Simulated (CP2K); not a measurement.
**CH2BrI (bromoiodomethane): revPBE-D3(BJ)/TZV2P-MOLOPT-PBE-GTH (core potential)**

Aim: the energy change on altering one bond length of CH2BrI (bromoiodomethane) at revPBE-D3(BJ)/TZV2P-MOLOPT-PBE-GTH (core potential), from 2 runs. 

The results are computed with CP2K 2026.2.

1 further run of the same task is left out (set aside as unsound or not needed).

### 1 The system as given

CH2BrI has 5 atoms, charge 0, and is taken as a singlet. As SMILES, `BrCI`. The coordinates come from a PBE0-D4/def2-TZVP relaxation.

Bond lengths: Br1–C2 1.920 Å, C2–I3 2.126 Å, C2–H4 1.084 Å, C2–H5 1.084 Å. Angles: Br1–C2–I3 114.5°, Br1–C2–H4 108.0°, Br1–C2–H5 108.0°, I3–C2–H4 107.3°, I3–C2–H5 107.3°, H4–C2–H5 111.8°.

### 2 A single-point energy at revPBE-D3(BJ)/TZV2P-MOLOPT-PBE-GTH (core potential)

job.inp

```
&GLOBAL
  PROJECT_NAME job
  RUN_TYPE ENERGY
  PRINT_LEVEL MEDIUM
&END

&FORCE_EVAL
  METHOD Quickstep
  &DFT
    BASIS_SET_FILE_NAME BASIS_MOLOPT_UZH
    POTENTIAL_FILE_NAME POTENTIAL_UZH
    &QS
      METHOD GPW
      EPS_DEFAULT 1.0E-10
    &END
    &MGRID
      CUTOFF 400
      REL_CUTOFF 50
      NGRIDS 4
    &END
    # isolated system
    &POISSON
      PERIODIC NONE
      POISSON_SOLVER MULTIPOLE
    &END
    # SCF settings
    &SCF
      SCF_GUESS ATOMIC
      EPS_SCF 1.0E-06
      MAX_SCF 30
      &OT
        MINIMIZER DIIS
        PRECONDITIONER FULL_ALL
      &END
      &OUTER_SCF
        EPS_SCF 1.0E-06
        MAX_SCF 10
      &END
    &END
    &XC
      &XC_FUNCTIONAL
        &PBE
          PARAMETRIZATION REVPBE
        &END
      &END
      &VDW_POTENTIAL
        POTENTIAL_TYPE PAIR_POTENTIAL
        &PAIR_POTENTIAL
          TYPE DFTD3(BJ)
          PARAMETER_FILE_NAME dftd3.dat
          REFERENCE_FUNCTIONAL revPBE
          R_CUTOFF 15
        &END
      &END
    &END
    &PRINT
      &MOMENTS
        PERIODIC F
        REFERENCE COM
        MAX_MOMENT 1
      &END
      &MO_CUBES
        NLUMO 5
        NHOMO -1
        WRITE_CUBE F
      &END
      &HIRSHFELD OFF
      &END
    &END
  &END
  &SUBSYS
    &CELL
      ABC 10.2 8.9 9.3
      PERIODIC NONE
    &END
    &COORD
      SCALED T
      Br   0.34156863   0.46959551   0.53618280
      C    0.52149020   0.48901124   0.47849462
      I    0.65843137   0.39226966   0.62384946
      H    0.54406863   0.60773034   0.47078495
      H    0.53324510   0.43233708   0.37615054
    &END
    &KIND Br
      BASIS_SET TZV2P-MOLOPT-PBE-GTH-q7
      POTENTIAL GTH-PBE-q7
    &END
    &KIND C
      BASIS_SET TZV2P-MOLOPT-PBE-GTH-q4
      POTENTIAL GTH-PBE-q4
    &END
    &KIND I
      BASIS_SET TZV2P-MOLOPT-PBE-GTH-q7
      POTENTIAL GTH-PBE-q7
    &END
    &KIND H
      BASIS_SET TZV2P-MOLOPT-PBE-GTH-q1
      POTENTIAL GTH-PBE-q1
    &END
  &END
&END
```

Launch:

```console
$ OMP_NUM_THREADS=1 cp2k.psmp -i job.inp -o job.out
```

The program printed:

```text
CP2K| version string:                                       CP2K version 2026.2
[...]
 GLOBAL| Method name                                                        CP2K
[...]
 GLOBAL| Run type                                                         ENERGY
[...]
 DFT| Spin restricted Kohn-Sham (RKS) calculation                            RKS
 DFT| Multiplicity                                                             1
[...]
 DFT| Charge                                                                   0
[...]
 FUNCTIONAL| PBE:
[...]
 QS| Method:                                                                 GPW
[...]
 QS| Density cutoff [a.u.]:                                                200.0
[...]
 QS| Relative density cutoff [a.u.]:                                        25.0
[...]
                             - Atoms:                                          5
[...]
                             - Spherical basis functions:                    115
[...]
 Number of electrons:                                                         20
[...]
     1 OT DIIS     0.15E+00    0.8     0.09418935       -30.6771095557 -3.07E+01
[...]
    23 OT DIIS     0.15E+00    0.9     0.00000038       -31.7945020400 -8.92E-11
  *** SCF run converged in    23 steps ***
[...]
  Overlap energy of the core charge distribution:               0.00000077996089
  Self energy of the core charge distribution:                -68.44859459938269
  Core Hamiltonian energy:                                     16.25950540225345
  Hartree energy:                                              27.74367694459928
  Exchange-correlation energy:                                 -7.33787455109087
  Dispersion energy:                                           -0.01121601636201
  Total energy:                                               -31.79450204002195
[...]
                     Mulliken Population Analysis
 #  Atom  Element  Kind  Atomic population                           Net charge
       1     Br       1          7.137105                             -0.137105
       2     C        2          3.960482                              0.039518
       3     I        3          7.036676                             -0.036676
       4     H        4          0.932654                              0.067346
       5     H        4          0.933082                              0.066918
 # Total charge                             20.000000                  0.000000
[...]
  Dipole moment [Debye]
    X=  0.3495354E+00 Y=  0.6344721E+00 Z= -0.1149174E+01  Total=      1.3584297
[...]
 WARNING : did not converge in ot_eigensolver
 number of iterations          299  exceeded maximum
 current gradient / target gradient   1.7567016745255755E-004  /    1.0000000000000001E-005
[...]
 HOMO - LUMO gap [eV] :    4.068158
 ENERGY| Total FORCE_EVAL ( QS ) energy [hartree]            -31.794502040021953
[...]
```

Run time: 23 s. Hardware: 1 thread of Arm Neoverse V2, shared host; peak memory 0.7 GiB.

### 3 The distorted shape

qs.inp

```
&FORCE_EVAL
  METHOD QS
  &DFT
    BASIS_SET_FILE_NAME BASIS_MOLOPT_UZH
    POTENTIAL_FILE_NAME POTENTIAL_UZH
    &QS
      METHOD GPW
      EPS_DEFAULT 1.0E-10
    &END QS
    &MGRID
      CUTOFF 400
      REL_CUTOFF 50
      NGRIDS 4
    &END MGRID
    &POISSON
      PERIODIC NONE
      POISSON_SOLVER MULTIPOLE
    &END POISSON
    &SCF
      SCF_GUESS ATOMIC
      EPS_SCF 1.0E-06
      MAX_SCF 40
      &OT
        MINIMIZER DIIS
        PRECONDITIONER FULL_SINGLE_INVERSE
      &END OT
      &OUTER_SCF
        EPS_SCF 1.0E-06
        MAX_SCF 10
      &END OUTER_SCF
    &END SCF
    &XC
      &XC_FUNCTIONAL
        &PBE
          PARAMETRIZATION REVPBE
        &END PBE
      &END XC_FUNCTIONAL
      &VDW_POTENTIAL
        POTENTIAL_TYPE PAIR_POTENTIAL
        &PAIR_POTENTIAL
          TYPE DFTD3(BJ)
          PARAMETER_FILE_NAME dftd3.dat
          REFERENCE_FUNCTIONAL revPBE
          R_CUTOFF 15
        &END PAIR_POTENTIAL
      &END VDW_POTENTIAL
    &END XC
    &PRINT
      &MOMENTS
        PERIODIC F
        REFERENCE COM
        MAX_MOMENT 1
      &END MOMENTS
      &MO_CUBES
        NLUMO 5
        NHOMO -1
        WRITE_CUBE F
      &END MO_CUBES
      &HIRSHFELD OFF
      &END HIRSHFELD
    &END PRINT
  &END DFT
  &SUBSYS
    &CELL
      ABC 10.2 10.2 9.3
      PERIODIC NONE
    &END CELL
    &COORD
      Br     3.484000     4.195450     4.986500
      C      5.319200     4.368249     4.450000
      I      6.716000     3.507249     5.801800
      H      5.825856     6.692750     4.292261
      H      5.439100     3.863849     3.498200
    &END COORD
    &KIND Br
      BASIS_SET TZV2P-MOLOPT-PBE-GTH-q7
      POTENTIAL GTH-PBE-q7
    &END KIND
    &KIND C
      BASIS_SET TZV2P-MOLOPT-PBE-GTH-q4
      POTENTIAL GTH-PBE-q4
    &END KIND
    &KIND I
      BASIS_SET TZV2P-MOLOPT-PBE-GTH-q7
      POTENTIAL GTH-PBE-q7
    &END KIND
    &KIND H
      BASIS_SET TZV2P-MOLOPT-PBE-GTH-q1
      POTENTIAL GTH-PBE-q1
    &END KIND
  &END SUBSYS
&END FORCE_EVAL
&GLOBAL
  PROJECT qs
  RUN_TYPE ENERGY
  PRINT_LEVEL MEDIUM
&END GLOBAL
```

Launch:

```console
$ OMP_NUM_THREADS=1 cp2k.psmp qs.inp > qs.out
```

The program printed:

```text
CP2K| version string:                                       CP2K version 2026.2
[...]
 GLOBAL| Method name                                                        CP2K
[...]
 GLOBAL| Run type                                                         ENERGY
[...]
 DFT| Spin restricted Kohn-Sham (RKS) calculation                            RKS
 DFT| Multiplicity                                                             1
[...]
 DFT| Charge                                                                   0
[...]
 FUNCTIONAL| PBE:
[...]
 QS| Method:                                                                 GPW
[...]
 QS| Density cutoff [a.u.]:                                                200.0
[...]
 QS| Relative density cutoff [a.u.]:                                        25.0
[...]
                             - Atoms:                                          5
[...]
                             - Spherical basis functions:                    115
[...]
 Number of electrons:                                                         20
[...]
     1 OT DIIS     0.80E-01    1.0     0.10857560       -30.9237374735 -3.09E+01
[...]
    33 OT DIIS     0.80E-01    1.0     0.00000083       -31.6374767209 -1.46E-10
  *** SCF run converged in    33 steps ***
[...]
  Overlap energy of the core charge distribution:               0.00000039995651
  Self energy of the core charge distribution:                -68.44859459938269
  Core Hamiltonian energy:                                     15.87962817248155
  Hartree energy:                                              28.08706912746174
  Exchange-correlation energy:                                 -7.14400616535144
  Dispersion energy:                                           -0.01157365611207
  Total energy:                                               -31.63747672094639
[...]
                     Mulliken Population Analysis
 #  Atom  Element  Kind  Atomic population                           Net charge
       1     Br       1          7.047177                             -0.047177
       2     C        2          4.078627                             -0.078627
       3     I        3          6.927161                              0.072839
       4     H        4          1.027949                             -0.027949
       5     H        4          0.919086                              0.080914
 # Total charge                             20.000000                 -0.000000
[...]
  Dipole moment [Debye]
    X= -0.3744311E-01 Y= -0.9214424E+00 Z= -0.3474596E+00  Total=      0.9854878
[...]
 HOMO - LUMO gap [eV] :    1.621910
 ENERGY| Total FORCE_EVAL ( QS ) energy [hartree]            -31.637476720946388
[...]
```

Wall time 35 s (1 thread of Arm Neoverse V2, shared host); peak memory 0.79 GiB.

### 4 What came out

Level: revPBE-D3(BJ)/TZV2P-MOLOPT-PBE-GTH (core potential).

```
                                                         quantity          value
                                        first shape: total energy   -31.79450 Eh
                                       first shape: dipole moment         1.36 D
                                         first shape: HOMO energy       -6.36 eV
                                         first shape: LUMO energy       -2.29 eV
                                       first shape: HOMO–LUMO gap        4.07 eV
                                   first shape: dispersion energy  -29.45 kJ/mol
                                    distorted shape: total energy   -31.63748 Eh
                                   distorted shape: dipole moment         0.99 D
                                     distorted shape: HOMO energy       -5.98 eV
                                     distorted shape: LUMO energy       -4.36 eV
                                   distorted shape: HOMO–LUMO gap        1.62 eV
                               distorted shape: dispersion energy  -30.39 kJ/mol
energy change with the C2–H4 bond stretched from 1.084 to 2.384 Å       4.273 eV
```

One bond (distorted shape) is far stretched, which a spin-restricted single reference describes badly; a broken-symmetry solution may lie lower. With the C2–H4 bond stretched from 1.084 to 2.384 Å the energy rises by 4.27 eV (412 kJ/mol). The first shape isn't relaxed at this level, so the change isn't measured from a minimum. A restricted reference can't describe the breaking bond well at this length.
